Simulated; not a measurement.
# ZrBr: the cost of one run

Method: DFT PBE, scalar-relativistic, plane waves, PAW.

**1. The system as given**

Symmetry: P4/nmm, No. 129, tetragonal system. The conventional cell has a = 4.270 Å, b = 4.270 Å, c = 6.229 Å, α = 90.00°, β = 90.00°, γ = 90.00°. Around Zr (site symmetry 4mm) lie 1 Br at 2.64 Å. Around Br (site symmetry 4mm) lie 1 Zr at 2.64 Å.

Structure file:

```cif
data_structure
_symmetry_space_group_name_H-M 'P4/nmm:1'
_symmetry_Int_Tables_number 129
_cell_length_a 4.2699
_cell_length_b 4.2699
_cell_length_c 6.2295
_cell_angle_alpha 90.000
_cell_angle_beta 90.000
_cell_angle_gamma 90.000
_cell_volume 113.58
loop_
_atom_site_label
_atom_site_type_symbol
_atom_site_symmetry_multiplicity
_atom_site_Wyckoff_symbol
_atom_site_fract_x
_atom_site_fract_y
_atom_site_fract_z
_atom_site_occupancy
Zr1 Zr 2 c 0.00000 0.50000 0.10042 1
Br1 Br 2 c 0.00000 0.50000 0.52404 1
```

A structure generator made this guess: random cell by space group and Wyckoff sites (P4/nmm, No. 129). Lengths come from tabulated atomic sizes and are only a guess.

**2. Probe: one point on a coarse mesh**

File input.yaml:

```yaml
crystal:
  lattice:
    - [4.26989734, 0.0, 0.0]
    - [0.0, 4.26989734, 0.0]
    - [0.0, 0.0, 6.22946849]
  atoms:
    - { symbol: Zr, position: [0.0, 0.5, 0.10042238] }
    - { symbol: Zr, position: [0.5, 0.0, 0.89957762] }
    - { symbol: Br, position: [0.0, 0.5, 0.52403922] }
    - { symbol: Br, position: [0.5, 0.0, 0.47596078] }
basis:
  ecutwfc: 420
kpoints:
  mp_grid: { grid: [4, 4, 4] }
hamiltonian:
  xc: pbe
scf:
  occupations: { method: gaussian, width: 0.1 }
  lower_state_search: "off"
output:
  forces: true
  stress: true
  eigenvalues: true
```

Launch:

```bash
$ dft run input.yaml --threads 1 --pin off --max-ram 2048MiB --backend cpu --events-out ev --progress --plain --runs-dir out
```

What time and memory should one allow on 1 thread of Intel Xeon Platinum 8375C at 2.90GHz (Ice Lake), shared host?

About 3 s, with a peak of 0.41 GiB.
